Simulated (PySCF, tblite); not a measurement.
# C₇H₁₁BBrF: geometry, infrared bands and NMR shifts

Wanted: the infrared bands and NMR shifts of C₇H₁₁BBrF (`CC#CB(Br)C(C)(C)CF`), by calculation.

Computed with tblite 0.8.0 and PySCF 2.14.0, with density-fitted response routines of our own, on a single molecule in the gas phase. Atoms count from 0, in the outputs and in this text.

## 1. Starting geometry

21 atoms, charge 0, multiplicity 1; geometry from: force field or distance geometry start.

Bonds of the start (Å): C0–C1 1.47, C1–C2 1.20, C2–B3 1.54, B3–Br4 2.02, B3–C5 1.62, C5–C6 1.54, C5–C7 1.54, C5–C8 1.54, C8–F9 1.38, C0–H10 1.11, C0–H11 1.10, C0–H12 1.10, C6–H13 1.11, C6–H14 1.11, C6–H15 1.13, C7–H16 1.11, C7–H17 1.12, C7–H18 1.11, C8–H19 1.11, C8–H20 1.12.

## 2. Relaxing the molecule with GFN2-xTB

What the job is given:

```
{"job": {"kind": "relax", "xc": "GFN2-xTB", "basis": "xTB"}, "charge": 0, "multiplicity": 1}
C      3.933000    -0.680300    -0.757200
C      2.608900    -0.537000    -0.131100
C      1.542600    -0.432600     0.403800
B      0.151300    -0.276600     1.053900
Br     0.000600    -0.733800     3.019300
C     -1.158600     0.205600     0.227100
C     -1.695200     1.501500     0.866500
C     -0.789200     0.499200    -1.239800
C     -2.236900    -0.890200     0.287900
F     -1.789200    -2.074600    -0.259800
H      3.843400    -0.402500    -1.829500
H      4.646900    -0.009700    -0.251400
H      4.265000    -1.726700    -0.659900
H     -2.580400     1.865700     0.310500
H     -0.927700     2.308000     0.859500
H     -2.006200     1.325700     1.936500
H     -0.392400    -0.411400    -1.738600
H     -1.696300     0.818900    -1.807500
H     -0.032700     1.303200    -1.309100
H     -3.138700    -0.561300    -0.270200
H     -2.557100    -1.074100     1.340400
```

Run with:

```sh
$ OMP_NUM_THREADS=1 python probes_run.py task.json out
```

One launch serves the whole session: the jobs run in the order shown.

The program printed:

```text
step      E/eV     max force
  0    -833.14621    2.779
  1    -833.18456    5.276
  2    -833.37417    1.074
  3    -833.42454    0.707
  4    -833.44786    0.460
  5    -833.45459    0.332
  6    -833.46088    0.249
  7    -833.46495    0.279
  8    -833.46724    0.159
  9    -833.46825    0.093
 10    -833.46894    0.100
 11    -833.46954    0.089
 12    -833.46991    0.048
 13    -833.47008    0.028
 14    -833.47019    0.033
 15    -833.47032    0.038
 16    -833.47046    0.032
 17    -833.47058    0.024
 18    -833.47066    0.024
 19    -833.47074    0.021
 20    -833.47083    0.029
 21    -833.47092    0.028
 22    -833.47098    0.018
 23    -833.47103    0.015
 24    -833.47107    0.015
 25    -833.47111    0.016
 26    -833.47119    0.024
 27    -833.47131    0.033
 28    -833.47145    0.032
 29    -833.47155    0.022
 30    -833.47161    0.019
 31    -833.47165    0.018
 32    -833.47169    0.015
 33    -833.47173    0.015
 34    -833.47177    0.017
 35    -833.47181    0.016
 36    -833.47186    0.023
 37    -833.47192    0.024
 38    -833.47199    0.017
 39    -833.47204    0.015
 40    -833.47207    0.013
 41    -833.47209    0.010
 42    -833.47211    0.007
```

The steps of the relaxation: (not every step is listed)

```csv
step,energy from step 0 (eV),largest force (eV/Å)
0,0.0000,2.7794
1,-0.0384,5.2758
2,-0.2280,1.0742
3,-0.2783,0.7073
4,-0.3016,0.4601
5,-0.3084,0.3316
6,-0.3147,0.2489
7,-0.3187,0.2793
8,-0.3210,0.1586
10,-0.3227,0.0999
12,-0.3237,0.0476
14,-0.3240,0.0334
16,-0.3243,0.0323
18,-0.3244,0.0239
20,-0.3246,0.0286
22,-0.3248,0.0181
24,-0.3249,0.0151
26,-0.3250,0.0240
28,-0.3252,0.0324
30,-0.3254,0.0193
32,-0.3255,0.0154
34,-0.3256,0.0168
36,-0.3256,0.0231
37,-0.3257,0.0242
38,-0.3258,0.0173
39,-0.3258,0.0149
40,-0.3259,0.0131
41,-0.3259,0.0099
42,-0.3259,0.0067
```

Close pairs (by a distance rule), those that changed most:

```csv
bond,before (Å),after (Å),change (Å)
B3–Br4,2.023,1.887,-0.137
C2–B3,1.544,1.491,-0.052
C6–H15,1.128,1.089,-0.039
C0–C1,1.472,1.439,-0.033
C7–H17,1.117,1.089,-0.028
C6–H14,1.113,1.088,-0.025
C7–H16,1.112,1.088,-0.024
C0–H10,1.111,1.090,-0.022
```

The final coordinates are the input of the step that follows.

## 3. Infrared spectrum with GFN2-xTB

What the job is given:

```
{"job": {"kind": "ir", "xc": "GFN2-xTB", "basis": "xTB"}, "charge": 0, "multiplicity": 1}
C      3.895696    -0.679842    -0.734850
C      2.605257    -0.538500    -0.114618
C      1.515541    -0.414868     0.396844
B      0.178898    -0.283194     1.044500
Br     0.017466    -0.670643     2.884052
C     -1.120613     0.212543     0.233404
C     -1.694261     1.484879     0.882630
C     -0.806714     0.500915    -1.241819
C     -2.217473    -0.863522     0.292242
F     -1.767429    -2.051590    -0.238940
H      3.840890    -0.414935    -1.790519
H      4.616325    -0.030376    -0.237757
H      4.234521    -1.711515    -0.641218
H     -2.579902     1.817866     0.343542
H     -0.956617     2.284691     0.852483
H     -1.971242     1.310635     1.920910
H     -0.471651    -0.406303    -1.739648
H     -1.691921     0.872066    -1.756465
H     -0.019160     1.246648    -1.324143
H     -3.090564    -0.569496    -0.300562
H     -2.525965    -1.078514     1.321284
```

The program printed:

```text
mode    cm-1     km/mol
  1     -30.3      0.27
  2      18.6      1.64
  3      56.2      1.25
  4      68.1      1.56
  5     115.3      0.98
  6     141.8      3.16
  7     173.2      1.21
  8     212.7      0.31
  9     219.5      3.36
 10     257.2      0.35
 11     260.2      4.86
 12     287.3      1.79
 13     325.9      2.37
 14     347.2      2.12
 15     375.7      2.01
 16     392.2      3.46
 17     447.1     34.02
 18     514.2      1.54
 19     558.1     32.74
 20     821.0     44.62
 21     870.1     67.01
 22     929.0     94.03
 23     944.3     28.91
 24     973.4      2.39
 25     988.5     25.03
 26     997.8      9.87
 27    1022.0      1.91
 28    1025.9     38.72
 29    1042.7     46.69
 30    1168.7      2.41
 31    1184.3      8.58
 32    1204.7      1.60
 33    1247.4     42.66
 34    1272.4     29.63
 35    1321.9      8.94
 36    1381.0      3.80
 37    1410.0      3.39
 38    1426.0      6.51
 39    1437.6      9.76
 40    1439.0      7.63
 41    1457.1      4.42
 42    1494.7      1.48
 43    1496.9      2.49
 44    1506.6      4.17
 45    1507.9     10.62
 46    2302.3    427.43
 47    2932.9     48.05
 48    2943.2     33.55
 49    3002.9      9.86
 50    3005.5     14.14
 51    3010.9     12.57
 52    3011.6      0.15
 53    3015.7     92.41
 54    3024.3     26.88
 55    3030.5     12.43
 56    3034.8     43.63
 57    3042.7     12.78
```

The strongest bands and the atoms that carry them (share of the mass-weighted mode):

```csv
cm⁻¹,km/mol,atoms
821,44.6,"B3 57 %, C7 15 %, C8 10 %"
870,67.0,"B3 37 %, C0 20 %, C8 10 %"
929,94.0,"B3 24 %, H20 14 %, H19 13 %, C8 13 %"
1043,46.7,"C8 39 %, F9 24 %"
2302,427.4,"C1 52 %, C2 47 %"
2933,48.0,"H19 72 %, H20 19 %"
3016,92.4,"H17 45 %, H13 42 %"
3035,43.6,"H18 65 %, H14 15 %, H16 11 %"
```

## 4. Shielding tensors: PBE0/pcSseg-1

Settings changed since step 3:

```diff
@@ -1,2 +1,2 @@
-{"job": {"kind": "ir", "xc": "GFN2-xTB", "basis": "xTB"}, "charge": 0, "multiplicity": 1}
+{"job": {"kind": "nmr", "xc": "PBE0", "basis": "pcSseg-1"}, "charge": 0, "multiplicity": 1}
 C      3.895696    -0.679842    -0.734850
```

With the program's defaults for keys left out, this is: GIAO PBE0/pcSseg-1 NMR shielding, non-relativistic, gas phase.

The program printed:

```text
coarse grid: 81264 points
cycle   1  E = -2971.0385444783  dE = -6.146e-02  |g| = 9.142e-01  |ddm| = 4.437e+00
cycle   2  E = -2970.9985137536  dE =  4.003e-02  |g| = 8.639e-01  |ddm| = 1.399e+00
cycle   3  E = -2971.1096512578  dE = -1.111e-01  |g| = 2.919e-01  |ddm| = 9.896e-01
cycle   4  E = -2971.1236870398  dE = -1.404e-02  |g| = 1.389e-01  |ddm| = 3.017e-01
cycle   5  E = -2971.1284383685  dE = -4.751e-03  |g| = 2.725e-02  |ddm| = 1.209e-01
cycle   6  E = -2971.1285708701  dE = -1.325e-04  |g| = 6.169e-03  |ddm| = 2.578e-02
cycle   7  E = -2971.1285790741  dE = -8.204e-06  |g| = 1.277e-03  |ddm| = 6.931e-03
final grid: 173440 points
cycle   8  E = -2971.1285629544  dE =  1.073e-07  |g| = 1.630e-03  |ddm| = 5.222e-03
cycle   9  E = -2971.1285624642  dE =  4.902e-07  |g| = 2.222e-03  |ddm| = 4.092e-03
cycle  10  E = -2971.1285635960  dE = -1.132e-06  |g| = 1.872e-04  |ddm| = 2.343e-03
cycle  11  E = -2971.1285636022  dE = -6.236e-09  |g| = 5.988e-05  |ddm| = 1.937e-04
cycle  12  E = -2971.1285636030  dE = -7.522e-10  |g| = 1.903e-05  |ddm| = 5.674e-05
converged SCF energy = -2971.1285636030

GIAO shielding tensors (ppm)
atom      isotropic    diamagn.    paramagn.     s11        s22        s33       span
  0 C      179.493     253.129     -73.636    171.809    173.399    193.272     21.462
  1 C       44.404     276.295    -231.891    -21.013      3.094    151.132    172.146
  2 C       90.990     255.911    -164.921     -2.641      1.143    274.468    277.109
  3 B       34.261     192.933    -158.672    -20.597     23.199    100.181    120.778
  4 Br    2121.816    3125.511   -1003.695   1366.153   2244.002   2755.293   1389.139
  5 C      146.820     247.778    -100.957    123.004    148.804    168.653     45.649
  6 C      163.331     246.862     -83.531    139.848    163.328    186.818     46.970
  7 C      160.857     249.123     -88.266    138.234    162.454    181.883     43.649
  8 C       89.059     241.473    -152.415     54.246     78.545    134.385     80.139
  9 F      413.115     477.081     -63.966    356.597    417.573    465.176    108.579
 10 H       29.299      30.485      -1.186     23.860     28.186     35.850     11.990
 11 H       29.284      26.624       2.660     24.454     27.540     35.858     11.404
 12 H       29.255      26.698       2.557     24.435     27.532     35.798     11.363
 13 H       31.203      30.528       0.675     26.972     28.718     37.920     10.948
 14 H       30.896      30.624       0.272     27.573     28.144     36.970      9.397
 15 H       30.412      30.619      -0.208     24.578     31.136     35.521     10.943
 16 H       29.437      32.743      -3.306     26.590     27.200     34.520      7.929
 17 H       31.074      32.642      -1.568     26.819     28.804     37.600     10.781
 18 H       30.217      33.186      -2.969     26.237     28.980     35.434      9.196
 19 H       27.472      30.134      -2.661     23.362     28.287     30.768      7.406
 20 H       26.408      30.089      -3.681     24.447     27.085     27.690      3.243
```

Wall time 75 s (1 thread of Arm Neoverse V1, shared host); peak memory 1.2 GiB.

The references, computed at this level on geometries of the same kind, shield at (ppm): 1H TMS 31.72, 13C TMS 186.9, 19F CFCl3 170.9, 11B BF3·OEt2 100.1, 79Br HBr 2622. Their shielding less the atom's gives the shift. The references are single molecules in the gas phase, so shifts against H2O, NH3, PH3, H3PO4 or CFCl3 are not on the usual liquid scales and can be off by tens of ppm. Atoms listed in one row are averaged.

```csv
atoms,environment,σ (ppm),δ (ppm),δ scaled to CDCl3
C1,alkyne carbon,44.4,142.5,137.2
C8,sp3 CH2 bonded to F,89.1,97.9,93.6
C2,alkyne carbon,91.0,95.9,91.7
C5,fully substituted sp3 carbon bonded to B,146.8,40.1,37.2
"C6, C7",methyl carbon,162.1,24.8,22.3
C0,propargylic methyl carbon,179.5,7.4,5.3
"H19, H20",hydrogen on an sp3 CH2 bonded to F,26.94,4.78,4.61
"H10, H11, H12",hydrogen on a propargylic methyl carbon,29.28,2.44,2.40
"H13, H14, H15, H16, H17, H18",hydrogen on a methyl carbon,30.54,1.18,1.22
B3,"boron bonded to 2 C, Br",34.3,65.8,–
Br4,bromine bonded to B,2122,500,–
F9,fluorine on an sp3 carbon,413.1,-242.2,–
```

The scaled column applies a straight-line fit of computed shieldings to shifts measured in CDCl3, with any fitted terms for Cl, Br or S neighbours, and one for carbons that bear F (root-mean-square error 0.16 ppm for H, 1.9 ppm for C).

Charges from the same density, by scheme (e):

```csv
atoms,Mulliken,IAO,Hirshfeld,ESP fit
C0,-0.17,-0.44,-0.09,-0.59
C1,-0.24,0.04,0.01,0.33
C2,-0.20,-0.18,-0.14,-0.50
B3,0.62,0.13,0.15,0.19
Br4,-0.24,0.00,-0.02,-0.10
C5,-0.73,-0.10,-0.06,0.54
"C6, C7",-0.17,-0.41,-0.12,-0.53
C8,0.27,0.05,0.02,0.05
F9,-0.34,-0.33,-0.12,-0.25
```

Mayer bond orders: C0–C1 1.20, C1–C2 2.50, C2–B3 1.10, B3–Br4 1.06, B3–C5 0.85, C5–C6 1.01, C5–C7 1.02, C5–C8 1.00, C8–F9 0.87.

## 5. Results

```
                                                               quantity                                   value
                              strongest single infrared mode (GFN2-xTB)                   2302 cm⁻¹, 427 km/mol
                                           zero-point energy (GFN2-xTB)                          102.5 kcal/mol
13C shifts against TMS (PBE0/pcSseg-1, means over atoms taken as alike)  142.5, 97.9, 95.9, 40.1, 24.8, 7.4 ppm
 1H shifts against TMS (PBE0/pcSseg-1, means over atoms taken as alike)                    4.78, 2.44, 1.18 ppm
                            11B shifts against BF3·OEt2 (PBE0/pcSseg-1)                                65.8 ppm
                                79Br shifts against HBr (PBE0/pcSseg-1)                                 500 ppm
                               19F shifts against CFCl3 (PBE0/pcSseg-1)                              -242.2 ppm
```

What this shows: Relaxing lowered the energy by 0.326 eV in 42 steps; the close pair that moved most is B3–Br4, from 2.023 to 1.887 Å. The lowest mode is imaginary (30i cm⁻¹), so the xTB geometry is not a minimum. The strongest single mode, at 2302 cm⁻¹, moves mainly C1 and C2. GFN2-xTB is a fitted tight-binding method: band positions and strengths are rough. Its intensities can rank the bands wrongly. H19, H20 (mean) (hydrogen on an sp3 CH2 bonded to F) lies farthest downfield among hydrogen, at 4.78 ppm; its carbon carries F, which withdraws density. At PBE0/pcSseg-1: The widest tensor belongs to Br4: span 1389 ppm, with a paramagnetic part of -1004 ppm. Spin-orbit coupling is left out, which matters for shieldings and couplings at and beside the heavy atoms.
